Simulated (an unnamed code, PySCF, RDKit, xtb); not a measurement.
# Isomers of HfNH2F3, a sample narrowed down

A sample of isomers of HfNH2F3 is drawn. Aim: find which of them has the lowest free energy at 298.15 K, then its properties. The sample is small against all isomers, and the most stable one of this formula need not be in it. One structure proposed beforehand is put among the starts (marked given), to see whether the search confirms or beats it.

The funnel: GFN2-xTB relaxations, single points with a density functional, relaxations at PBE0-D4/def2-SVP, harmonic vibrations, and a last energy at a higher level. All values are calculated.

1 further run of the same task is left out (it didn't finish).

### 1 Candidates

Isomers were drawn by moving bonds and hydrogen atoms under normal valences; this is a sample, not all of them. O–O, O–halogen and N–halogen bonds and N–N–N chains are not drawn. That gives 1 candidate.

```
label                  SMILES     spin
 c142  [NH2][Hf]([F])([F])[F]  singlet
```

Candidates are built by distance geometry, with a force field where one applies, in up to four conformers (letters a to d). 6 more come from a given structure, shaken or with two atoms exchanged.

### 2 First filter: tight binding

All 10 starts are relaxed the same way. One of them, c403 (given structure with two atoms exchanged), in full:

The input, start.xyz:

```xyz
7
c403
F      1.601250    -1.439050     0.585480
F     -0.710650    -1.631800    -1.280110
F      0.390890    -0.433890    -0.390220
Hf     1.465290     0.289330    -1.712560
N     -0.684830     0.834130     0.698610
H     -1.702420     0.906980     0.675350
H     -0.359530     1.474300     1.423450
```

Started as:

```bash
$ xtb start.xyz --gfn 2 --opt --uhf 2
```

Output, shortened:

```text
* xtb version 6.7.1
[...]
          :  # basis functions                  28          :
[...]
          :  # electrons                        32          :
[...]
          :  Hamiltonian                  GFN2-xTB          :
[...]
          :  net charge                          0          :
          :  unpaired electrons                  2          :
[...]
   *** convergence criteria satisfied after 183 iterations ***
[...]
   *** GEOMETRY OPTIMIZATION CONVERGED AFTER 37 ITERATIONS ***
[...]
   *** convergence criteria satisfied after 3 iterations ***
[...]
         ::                     SUMMARY                     ::
         :::::::::::::::::::::::::::::::::::::::::::::::::::::
         :: total energy             -19.729054311318 Eh    ::
         :: gradient norm              0.000215557063 Eh/a0 ::
         :: HOMO-LUMO gap              0.707172174393 eV    ::
         ::.................................................::
         :: SCC energy               -19.786158640730 Eh    ::
         :: -> isotropic ES            0.063467183472 Eh    ::
         :: -> anisotropic ES         -0.005313021639 Eh    ::
         :: -> anisotropic XC          0.007010130560 Eh    ::
         :: -> dispersion             -0.002416612574 Eh    ::
         :: repulsion energy           0.057104329411 Eh    ::
         :: add. restraining           0.000000000000 Eh    ::
         :: total charge              -0.000000000019 e     ::
         :::::::::::::::::::::::::::::::::::::::::::::::::::::
[...]
        17        1.0000           -0.3195460              -8.6953 (HOMO)
        18        0.0000           -0.2935579              -7.9881 (LUMO)
[...]
     #   Z          covCN         q      C6AA      α(0)
     1   9          0.638    -0.336    12.767     4.217
     2   9          0.638    -0.361    13.075     4.267
     3   9          0.638    -0.314    12.508     4.173
     4  72          2.718     0.797   148.794    26.393
     5   7          2.461    -0.281    27.335     7.764
     6   1          0.919     0.250     0.876     1.464
     7   1          0.863     0.244     0.905     1.490
[...]
     #   Z sym  total        # sym  WBO       # sym  WBO       # sym  WBO
 ---------------------------------------------------------------------------
     1   9      1.143 --     4      0.930
     2   9      1.110 --     4      0.917
     3   9      1.154 --     4      0.744     5      0.287
     4  72      3.269 --     1      0.930     2      0.917     3      0.744
                             5      0.619
     5   7      2.874 --     7      0.912     6      0.898     4      0.619
                             3      0.287
     6   1      0.937 --     5      0.898
     7   1      0.940 --     5      0.912
 ---------------------------------------------------------------------------
[...]
molecular dipole:
                 x           y           z       tot (Debye)
 q only:       -0.992       1.526       0.722
   full:       -0.980       1.350       0.852       4.762
molecular quadrupole (traceless):
[...]
          | TOTAL ENERGY              -19.729054311318 Eh   |
          | GRADIENT NORM               0.000215557063 Eh/α |
          | HOMO-LUMO GAP               0.707172174393 eV   |
           -------------------------------------------------
[...]
```

### 3 The minima found

9 of the 10 relaxations converged; 6 ended on a minimum already found. 3 distinct structures remain:

```
label    start              SMILES after     spin  energy (kcal/mol)
 c440  altered    [NH2][Hf]([F])([F])[F]  singlet                0.0
 c403  altered  [NH2][Hf]([F])([F])[F] ‡  triplet               98.5
 c222  altered    [NH2][Hf]([F])([F])[F]  triplet              102.5
```

‡ marks the bonded skeleton alone, with all bonds drawn single: no Lewis structure was assigned that passes a check against the bond lengths.

GFN2-xTB has no spin polarisation, so it can't rank spin states and is rough for open shells.

### 4 Second filter: single points

A choice of the minima (the low ones first, few conformers of a pattern, up to a cap) and the lowest that fell apart get a single point at r2SCAN-D4/def2-SVP on the tight-binding geometry. The first, c440:

The input, input.yaml:

```yaml
crystal:
  periodic: [false, false, false]
  atoms:
    - symbol: F
      position_ang: [1.677986, -1.354164, 0.416297]
    - symbol: F
      position_ang: [-0.514952, -1.634605, -1.603946]
    - symbol: F
      position_ang: [1.616789, 0.282317, -1.985521]
    - symbol: Hf
      position_ang: [0.511465, -0.408100, -0.669628]
    - symbol: N
      position_ang: [-0.603847, 0.847605, 0.393474]
    - symbol: H
      position_ang: [-1.553988, 1.152929, 0.177629]
    - symbol: H
      position_ang: [-0.394097, 1.181808, 1.334957]
basis:
  gaussian: {orbitals: def2-SVP}
hamiltonian: {xc: r2scan, dispersion: d4}
scf: {lower_state_search: "off"}
output: {orbitals: {seedname: orbitals}}
```

Started as:

```bash
$ dft run input.yaml --threads 2 --pin off --max-ram 5220MiB --events-out events.jsonl --progress --plain --runs-dir runs
```

Output, shortened:

```text
Warning: RAYON_NUM_THREADS=2 ignored (pool sized by the plan → 2); use --threads N
Functional definition: r2SCAN
  name "r2SCAN"
[...]
1046 factors; their error is unknown
[...]
mean field -10976.57782199 eV, -403.3817947664 hartree, gradient 3.0e-6 eV, S^2 0.000000; 0 other end points of the search recorded, 0 dependent functions left out
reference -10976.57784878 eV, -403.3817957510 hartree; 24, 24 occupied and 74, 74 virtual orbitals, 1046 factors
Total energy: -10976.60433388 eV, -403.3827690606 hartree
Checks for a lower state left out: stability, starts, cluster_reference, orbital_swaps, neighbouring_geometries, increment
```

Wall time 1.8 s (2 threads of Arm Neoverse V2, shared host).

Relative energies in kcal/mol, each column from its lowest structure that stays in one piece:

```
label                    SMILES     spin  GFN2-xTB  r2SCAN-D4/def2-SVP
 c440    [NH2][Hf]([F])([F])[F]  singlet       0.0                 0.0
 c403  [NH2][Hf]([F])([F])[F] ‡  triplet      98.5                94.5
 c222    [NH2][Hf]([F])([F])[F]  triplet     102.5                96.0
```

‡ marks the bonded skeleton alone, with all bonds drawn single: no Lewis structure was assigned that passes a check against the bond lengths.

### 5 Relaxing the best candidates

3 candidates are relaxed at PBE0-D4/def2-SVP (chosen among the lowest in one piece, with other spins of them). The first, c440:

The input, input.yaml:

```yaml
crystal:
  periodic: [false, false, false]
  atoms:
    - {symbol: F, position_ang: [1.677986, -1.354164, 0.416297]}
    - {symbol: F, position_ang: [-0.514952, -1.634605, -1.603946]}
    - {symbol: F, position_ang: [1.616789, 0.282317, -1.985521]}
    - {symbol: Hf, position_ang: [0.511465, -0.408100, -0.669628]}
    - {symbol: N, position_ang: [-0.603847, 0.847605, 0.393474]}
    - {symbol: H, position_ang: [-1.553988, 1.152929, 0.177629]}
    - {symbol: H, position_ang: [-0.394097, 1.181808, 1.334957]}
basis:
  gaussian:
    orbitals: def2-SVP
hamiltonian:
  xc: pbe0
  dispersion: d4
scf:
  lower_state_search: "off"
relax:
  f_tol: 0.003
```

Started as:

```bash
$ dft run input.yaml --threads 2 --pin off --max-ram 5220MiB --events-out events.jsonl --progress --plain --runs-dir runs
```

Output, shortened:

```text
Warning: RAYON_NUM_THREADS=2 ignored (pool sized by the plan → 2); use --threads N
[...]
Functional definition: PBE0
  name "PBE0"
[...]
1025 factors; integrals over basis functions are off by at most 3.4e-4 eV
[...]
mean field -10970.25656057 eV, -403.1494926938 hartree, gradient 4.4e-6 eV, S^2 0.000000; 0 other end points of the search recorded, 0 dependent functions left out
[...]
reference -10970.25661533 eV, -403.1494947065 hartree; 24, 24 occupied and 74, 74 virtual orbitals, 1025 factors
relax step   1: F+E_penalty+E_count = -10970.34926082 eV  Δ(F+E_penalty+E_count) = +0.000e0 eV  max|allowed force component| = 1.538e0 eV/Å  Δτ_max = 0.0000 Å  (16 SCF iters, accepted)
[...]
relax step   6: F+E_penalty+E_count = -10970.65823867 eV  Δ(F+E_penalty+E_count) = -6.857e-5 eV  max|allowed force component| = 4.562e-3 eV/Å  Δτ_max = 0.0030 Å  (23 SCF iters, accepted)
[...]
relax step   7: F+E_penalty+E_count = -10970.65824030 eV  Δ(F+E_penalty+E_count) = -1.636e-6 eV  max|allowed force component| = 8.702e-4 eV/Å  Δτ_max = 0.0007 Å  (12 SCF iters, accepted)
Total energy: -10970.65829679 eV, -403.1642562276 hartree
Atom 0 at     1.717389    -1.372548     0.551745 Å, force     0.000414    -0.000315     0.000260 eV/Å
Atom 1 at    -0.651246    -1.664717    -1.628045 Å, force    -0.000070     0.000215     0.000063 eV/Å
Atom 2 at     1.567785     0.477090    -1.961517 Å, force    -0.000059    -0.000178     0.000277 eV/Å
Atom 3 at     0.536971    -0.504155    -0.677835 Å, force    -0.000351     0.000379    -0.000597 eV/Å
Atom 4 at    -0.594126     0.779910     0.388935 Å, force     0.000870    -0.000666    -0.000119 eV/Å
Atom 5 at    -1.499820     1.151875     0.110030 Å, force    -0.000546     0.000010    -0.000081 eV/Å
Atom 6 at    -0.337597     1.200335     1.279948 Å, force    -0.000258     0.000555     0.000198 eV/Å
Dipole moment:    -0.312494     0.309678     0.316020 e Å
Checks for a lower state left out: stability, starts, cluster_reference, orbital_swaps, neighbouring_geometries, increment
```

Run time: 12 s. Hardware: 2 threads of Arm Neoverse V2, shared host.

Energy change by step (eV): 0.0000, -0.2781, -0.3048, -0.3085, -0.3089, -0.3090, -0.3090.

After the run. Bond lengths: F1–Hf4 1.913 Å, F2–Hf4 1.914 Å, F3–Hf4 1.917 Å, Hf4–N5 2.016 Å, N5–H6 1.018 Å, N5–H7 1.018 Å. Angles: F1–Hf4–F2 115.3°, F1–Hf4–F3 109.3°, F1–Hf4–N5 107.2°, F2–Hf4–F3 108.2°, F2–Hf4–N5 107.5°, F3–Hf4–N5 109.3°, Hf4–N5–H6 125.9°, Hf4–N5–H7 125.8°, H6–N5–H7 108.2°.

### 6 The relaxed candidates

```
label     spin  r2SCAN-D4/def2-SVP (kcal/mol)  PBE0-D4/def2-SVP, relaxed (kcal/mol)     time                  note
 c440  singlet                            0.0                                   0.0     12 s                      
 c403  triplet                           94.5                                  83.6     85 s                      
 c222  triplet                           96.0                                  83.6  1.8 min  same minimum as c403
```

c440: Bond lengths: F1–Hf4 1.913 Å, F2–Hf4 1.914 Å, F3–Hf4 1.917 Å, Hf4–N5 2.016 Å, N5–H6 1.018 Å, N5–H7 1.018 Å. Angles: F1–Hf4–F2 115.3°, F1–Hf4–F3 109.3°, F1–Hf4–N5 107.2°, F2–Hf4–F3 108.2°, F2–Hf4–N5 107.5°, F3–Hf4–N5 109.3°, Hf4–N5–H6 125.9°, Hf4–N5–H7 125.8°, H6–N5–H7 108.2°.

c403: Bond lengths: F1–Hf4 1.918 Å, F2–Hf4 1.935 Å, F3–Hf4 1.935 Å, Hf4–N5 2.398 Å, N5–H6 1.030 Å, N5–H7 1.027 Å. Angles: F1–Hf4–F2 110.6°, F1–Hf4–F3 110.6°, F1–Hf4–N5 150.9°, F2–Hf4–F3 133.2°, F2–Hf4–N5 77.3°, F3–Hf4–N5 77.3°, Hf4–N5–H6 122.7°, Hf4–N5–H7 129.9°, H6–N5–H7 107.4°.

c222: Bond lengths: F1–Hf4 1.918 Å, F2–Hf4 1.935 Å, F3–Hf4 1.935 Å, Hf4–N5 2.398 Å, N5–H6 1.030 Å, N5–H7 1.027 Å. Angles: F1–Hf4–F2 110.6°, F1–Hf4–F3 110.6°, F1–Hf4–N5 150.9°, F2–Hf4–F3 133.3°, F2–Hf4–N5 77.3°, F3–Hf4–N5 77.3°, Hf4–N5–H6 122.7°, Hf4–N5–H7 129.9°, H6–N5–H7 107.4°.

### 7 Vibrations and thermal terms

The lowest few in one piece go on as finalists. Harmonic vibrations at PBE0-D4/def2-SVP test each finalist and give the zero-point energy and the thermal terms. The first, c440:

The input, input.yaml:

```yaml
basis:
  gaussian:
    orbitals: def2-SVP
crystal:
  periodic: [false, false, false]
  atoms:
    - symbol: F
      position_ang: [1.717389, -1.372548, 0.551745]
    - symbol: F
      position_ang: [-0.651246, -1.664717, -1.628045]
    - symbol: F
      position_ang: [1.567785, 0.477090, -1.961517]
    - symbol: Hf
      position_ang: [0.536971, -0.504155, -0.677835]
    - symbol: N
      position_ang: [-0.594126, 0.779910, 0.388935]
    - symbol: H
      position_ang: [-1.499820, 1.151875, 0.110030]
    - symbol: H
      position_ang: [-0.337597, 1.200335, 1.279948]
total_charge: 0
hamiltonian:
  xc: pbe0
  dispersion: d4
scf:
  lower_state_search: "off"
phonons: {}
```

Started as:

```bash
$ dft run input.yaml --threads 2 --pin off --max-ram 5220MiB --events-out events.jsonl --progress --plain --runs-dir runs
```

Output, shortened:

```text
Warning: RAYON_NUM_THREADS=2 ignored (pool sized by the plan → 2); use --threads N
[... 2 set-up lines as earlier in the session ...]
[...]
1026 factors; integrals over basis functions are off by at most 2.5e-4 eV
[...]
mean field -10970.56697787 eV, -403.1609003193 hartree, gradient 3.5e-6 eV, S^2 0.000000; 0 other end points of the search recorded, 0 dependent functions left out
[...]
reference -10970.56703427 eV, -403.1609023921 hartree; 24, 24 occupied and 74, 74 virtual orbitals, 1026 factors
[...]
1026 factors; integrals over basis functions are off by at most 2.5e-4 eV
mean field -10970.56696121 eV, -403.1608997072 hartree, gradient 2.5e-6 eV, S^2 0.000000; 0 other end points of the search recorded, 0 dependent functions left out
[...]
reference -10970.56701762 eV, -403.1609017803 hartree; 24, 24 occupied and 74, 74 virtual orbitals, 1026 factors
[...]
Total energy: -10970.65828276 eV, -403.1642557123 hartree
Atom 0 at     1.717389    -1.372548     0.551745 Å, force     0.000378    -0.000220     0.000568 eV/Å
Atom 1 at    -0.651246    -1.664717    -1.628045 Å, force    -0.000080     0.000642     0.000178 eV/Å
Atom 2 at     1.567785     0.477090    -1.961517 Å, force    -0.000120    -0.000148     0.000080 eV/Å
Atom 3 at     0.536971    -0.504155    -0.677835 Å, force    -0.000124    -0.000060    -0.000930 eV/Å
Atom 4 at    -0.594126     0.779910     0.388935 Å, force     0.000782    -0.000691    -0.000029 eV/Å
Atom 5 at    -1.499820     1.151875     0.110030 Å, force    -0.000568    -0.000057    -0.000087 eV/Å
Atom 6 at    -0.337597     1.200335     1.279948 Å, force    -0.000268     0.000535     0.000221 eV/Å
Dipole moment:    -0.312495     0.309679     0.316019 e Å
Vibrations: 22.41 148.98 150.90 153.50 169.75 203.26 484.69 500.52 651.46 661.29 669.72 671.97 1508.87 3570.99 3660.82 cm⁻¹, zero-point energy 0.820103 eV
Checks for a lower state left out: stability, starts, cluster_reference, orbital_swaps, neighbouring_geometries, increment
```

Run time: 64 s. Hardware: 2 threads of Arm Neoverse V2, shared host.

### 8 Thermal terms of the finalists

At 298.15 K and 1 atm, ideal gas, rigid rotor and harmonic oscillator:

```
label                  SMILES     spin  point group  lowest mode (cm⁻¹)  zero-point (kcal/mol)  G − E (kcal/mol)
 c440  [NH2][Hf]([F])([F])[F]  singlet           C1                  22                   18.9              -2.8
 c403  [NH2][Hf]([F])([F])[F]  triplet           Cs                  72                   17.9              -4.5
```

### 9 Energies at the top level

Each finalist gets a single point at CCSD(T)/def2-SVP + MP2/def2-TZVPP - MP2/def2-SVP.

c440, CCSD(T)/def2-SVP:

The input, input.yaml:

```yaml
crystal:
  periodic: [false, false, false]
  atoms:
    - {symbol: F, position_ang: [1.717389, -1.372548, 0.551745]}
    - {symbol: F, position_ang: [-0.651246, -1.664717, -1.628045]}
    - {symbol: F, position_ang: [1.567785, 0.477090, -1.961517]}
    - {symbol: Hf, position_ang: [0.536971, -0.504155, -0.677835]}
    - {symbol: N, position_ang: [-0.594126, 0.779910, 0.388935]}
    - {symbol: H, position_ang: [-1.499820, 1.151875, 0.110030]}
    - {symbol: H, position_ang: [-0.337597, 1.200335, 1.279948]}
basis:
  gaussian: {orbitals: def2-SVP}
correlation: {method: ccsd_t, frozen_orbitals: {H: 0, Hf: 0, "N": 1, F: 1}}
```

Started as:

```bash
$ dft run input.yaml --threads 2 --pin off --max-ram 5220MiB --events-out events.jsonl --progress --plain --runs-dir runs
```

Output, shortened:

```text
Warning: RAYON_NUM_THREADS=2 ignored (pool sized by the plan → 2); use --threads N
Functional definition: HF
  name "HF"
[...]
949 factors; integrals over basis functions are off by at most 1.0e-3 eV
[...]
mean field -10923.13186489 eV, -401.4176920701 hartree, gradient 1.2e-6 eV, S^2 0.000000; 0 other end points of the search recorded, 0 dependent functions left out
4 core orbitals not correlated: weight in the atoms' cores, before any rotation towards them, 1.000 or more for the frozen orbitals, at most 0.000 for the correlated occupied ones
reference -10923.13186489 eV, -401.4176920701 hartree; 20, 20 occupied and 74, 74 virtual orbitals, 949 factors
second order -26.06496280 eV of doubles, -0.00000000 eV of singles
cycle   1  -25.46771095 eV  change    6.0e-1 eV  update   1.6e-1
[...]
cycle   9  -26.26426290 eV  change   -1.7e-5 eV  update   3.0e-5
perturbative correction -0.60410093 eV, -0.0222002997 hartree
Total energy: -10950.00022872 eV, -402.4050862287 hartree
```

It took 10 s on 2 threads of Arm Neoverse V2, shared host.

### 10 c440 at MP2/def2-TZVPP

The input, input.yaml:

```yaml
crystal:
  periodic: [false, false, false]
  atoms:
    - symbol: F
      position_ang: [1.717389, -1.372548, 0.551745]
    - symbol: F
      position_ang: [-0.651246, -1.664717, -1.628045]
    - symbol: F
      position_ang: [1.567785, 0.477090, -1.961517]
    - symbol: Hf
      position_ang: [0.536971, -0.504155, -0.677835]
    - symbol: N
      position_ang: [-0.594126, 0.779910, 0.388935]
    - symbol: H
      position_ang: [-1.499820, 1.151875, 0.110030]
    - symbol: H
      position_ang: [-0.337597, 1.200335, 1.279948]
basis:
  gaussian: {orbitals: def2-TZVPP}
correlation: {method: mp2, frozen_orbitals: {H: 0, Hf: 0, "N": 1, F: 1}}
```

Started as:

```bash
$ dft run input.yaml --threads 2 --pin off --max-ram 5220MiB --events-out events.jsonl --progress --plain --runs-dir runs
```

Output:

```text
Warning: RAYON_NUM_THREADS=2 ignored (pool sized by the plan → 2); use --threads N
[... 2 set-up lines as earlier in the session ...]
  exchange = exact_x
  correlation = 0
1331 factors; integrals over basis functions are off by at most 7.4e-4 eV
mean field evaluation 1: about -10928.8770 eV, gradient 6.5e1 eV
mean field evaluation 2: about -10928.9662 eV, gradient 6.5e1 eV
mean field evaluation 4: about -10935.8430 eV, gradient 2.5e0 eV
mean field evaluation 8: about -10935.9019 eV, gradient 3.2e-1 eV
mean field -10935.90219731 eV, -401.8869931302 hartree, gradient 8.3e-6 eV, S^2 0.000000; 0 other end points of the search recorded, 0 dependent functions left out
4 core orbitals not correlated: weight in the atoms' cores, before any rotation towards them, 1.000 or more for the frozen orbitals, at most 0.000 for the correlated occupied ones
reference -10935.90219731 eV, -401.8869931302 hartree; 20, 20 occupied and 184, 184 virtual orbitals, 1331 factors
second order -35.06441595 eV of doubles, -0.00000000 eV of singles
Total energy: -10970.96661326 eV, -403.1755866489 hartree
```

It took 2.6 s on 2 threads of Arm Neoverse V2, shared host.

### 11 c403 at CCSD(T)/def2-SVP

The input, input.yaml:

```yaml
crystal:
  periodic: [false, false, false]
  atoms:
    - {symbol: F, position_ang: [2.529277, -1.310755, -0.696998]}
    - {symbol: F, position_ang: [-0.225908, -0.355393, -1.936241]}
    - {symbol: F, position_ang: [0.202046, -1.330911, 1.453143]}
    - {symbol: Hf, position_ang: [0.744736, -0.728146, -0.303994]}
    - {symbol: N, position_ang: [-0.802079, 0.971835, 0.381019]}
    - {symbol: H, position_ang: [-1.815769, 0.803737, 0.458616]}
    - {symbol: H, position_ang: [-0.632303, 1.949635, 0.644455]}
basis:
  gaussian:
    orbitals: def2-SVP
magnetization:
  spin_polarized: true
  initial_magnetization: 2
correlation:
  method: ccsd_t
  frozen_orbitals: {H: 0, Hf: 0, "N": 1, F: 1}
scf:
  omitted_lower_state_checks: [cluster_reference]
```

Started as:

```bash
$ dft run input.yaml --threads 2 --pin off --max-ram 5220MiB --events-out events.jsonl --progress --plain --runs-dir runs
```

Output, shortened:

```text
Warning: RAYON_NUM_THREADS=2 ignored (pool sized by the plan → 2); use --threads N
[... 2 set-up lines as earlier in the session ...]
[...]
950 factors; integrals over basis functions are off by at most 1.2e-3 eV
[...]
mean field -10920.58515875 eV, -401.3241023454 hartree, gradient 9.2e-6 eV, S^2 2.010970; 1 other end points of the search recorded, 0 dependent functions left out
4 core orbitals not correlated: weight in the atoms' cores, before any rotation towards them, 1.000 or more for the frozen orbitals, at most 0.000 for the correlated occupied ones
reference -10920.58515875 eV, -401.3241023454 hartree; 21, 19 occupied and 73, 75 virtual orbitals, 950 factors
second order -24.74672531 eV of doubles, -0.00000000 eV of singles
cycle   1  -24.51014058 eV  change    2.4e-1 eV  update   1.5e-1
[...]
cycle  11  -25.28806383 eV  change    4.4e-5 eV  update   4.2e-5
perturbative correction -0.52557825 eV, -0.0193146446 hartree
Total energy: -10946.39880083 eV, -402.2727361949 hartree
Checks for a lower state left out: cluster_reference
```

Run time: 46 s. Hardware: 2 threads of Arm Neoverse V2, shared host; peak memory 1.1 GiB.

(Continued in part 2 of 2.)
